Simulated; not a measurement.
# CuSiO3: the cost of one run

Computed with an electronic-structure code (DFT PBE+U (U_eff = 4 eV on Cu 3d), scalar-relativistic, plane waves, PAW, unless a step's input says otherwise).

The runs add the D3(BJ) dispersion term to the functional named.

## Step 1: The starting structure

The structure is orthorhombic, space group Pmma (No. 51). Conventional cell: a = 8.624 Å, b = 2.852 Å, c = 4.706 Å, α = 90.00°, β = 90.00°, γ = 90.00°. Si (site symmetry mm2) is surrounded by 4 O at 1.63 to 1.68 Å. Cu (site symmetry 2/m) has 4 O at 1.93 Å as nearest neighbours. O (site symmetry m) is surrounded by 1 Si at 1.63 Å and 2 Cu at 1.93 Å. O (site symmetry mm2) has 2 Si at 1.68 Å as nearest neighbours.

Structure file:

```xyz
10
Lattice="8.6244 0.0000 0.0000 0.0000 2.8516 0.0000 0.0000 0.0000 4.7058" Properties=species:S:1:pos:R:3 pbc="T T T"
Si    6.4683    1.4258    4.2783
Si    2.1561    1.4258    0.4276
Cu    4.3122    0.0000    2.3529
Cu    0.0000    0.0000    2.3529
O     5.1140    1.4258    3.3774
O     3.5104    1.4258    1.3284
O     7.8226    1.4258    3.3774
O     0.8018    1.4258    1.3284
O     2.1561    0.0000    4.2519
O     6.4683    0.0000    0.4539
```

The moments start at Cu 0.75, -0.75 μB.

## Step 2: The electronic structure

Contents of input.yaml:

```yaml
crystal:
  lattice:
    - [8.6243517555, 0.0, 0.0]
    - [0.0, 2.8515713099, 0.0]
    - [0.0, 0.0, 4.7058351392]
  atoms:
    - { symbol: Si, position: [0.75, 0.5, 0.909141975] }
    - { symbol: Si, position: [0.25, 0.5, 0.090858025] }
    - { symbol: Cu, position: [0.5, 0.0, 0.5], spin: 0.75 }
    - { symbol: Cu, position: [0.0, 0.0, 0.5], spin: -0.75 }
    - { symbol: O, position: [0.5929663312, 0.5, 0.7177148691] }
    - { symbol: O, position: [0.4070336688, 0.5, 0.2822851309] }
    - { symbol: O, position: [0.9070336688, 0.5, 0.7177148691] }
    - { symbol: O, position: [0.0929663312, 0.5, 0.2822851309] }
    - { symbol: O, position: [0.25, 0.0, 0.9035360398] }
    - { symbol: O, position: [0.75, 0.0, 0.0964639602] }
basis:
  ecutwfc: 420
  ecutrho_ratio: 4
kpoints:
  mp_grid: { grid: [2, 6, 4] }
  band_path:
    path:
      - [[0.0, 0.0, 0.0], [0.5, 0.0, 0.0], [0.5, 0.5, 0.0], [0.0, 0.5, 0.0], [0.0, 0.0, 0.0], [0.0, 0.0, 0.5], [0.5, 0.0, 0.5], [0.5, 0.5, 0.5], [0.0, 0.5, 0.5], [0.0, 0.0, 0.5]]
      - [[0.5, 0.0, 0.0], [0.5, 0.0, 0.5]]
      - [[0.0, 0.5, 0.0], [0.0, 0.5, 0.5]]
      - [[0.5, 0.5, 0.0], [0.5, 0.5, 0.5]]
    npoints: 10
hamiltonian:
  xc: pbe
  hubbard: { sites: [{ species: Cu, l: d, u_eff: 4.0 }] }
  dispersion: d3bj
scf:
  occupations: { method: gaussian, width: 0.05 }
  lower_state_search: "off"
  n_extra_bands: 28
output:
  forces: true
  stress: true
  eigenvalues: true
  populations: true
  hubbard: { sites: [{ species: Cu, l: d }] }
  dos: { projected: true, de: 0.02, nscf_kmesh: { grid: [3, 9, 6] } }
  bader: false
magnetization:
  spin_polarized: true
checkpoint:
  read: start.run
  write: ck
  compress: false
  write_wavefunctions: false
  write_every: 100000
```

start.run is the folder with the converged state of an earlier run on this cell.

Command:

```
$ dft run input.yaml --threads 8 --pin off --max-ram 22528MiB --backend cpu --events-out ev --progress --plain --runs-dir out
```

Q: Estimate wall time and peak memory on 8 threads of Intel Xeon Platinum 8488C (Sapphire Rapids), shared host.

About 11 s, with a peak of 1.7 GiB.
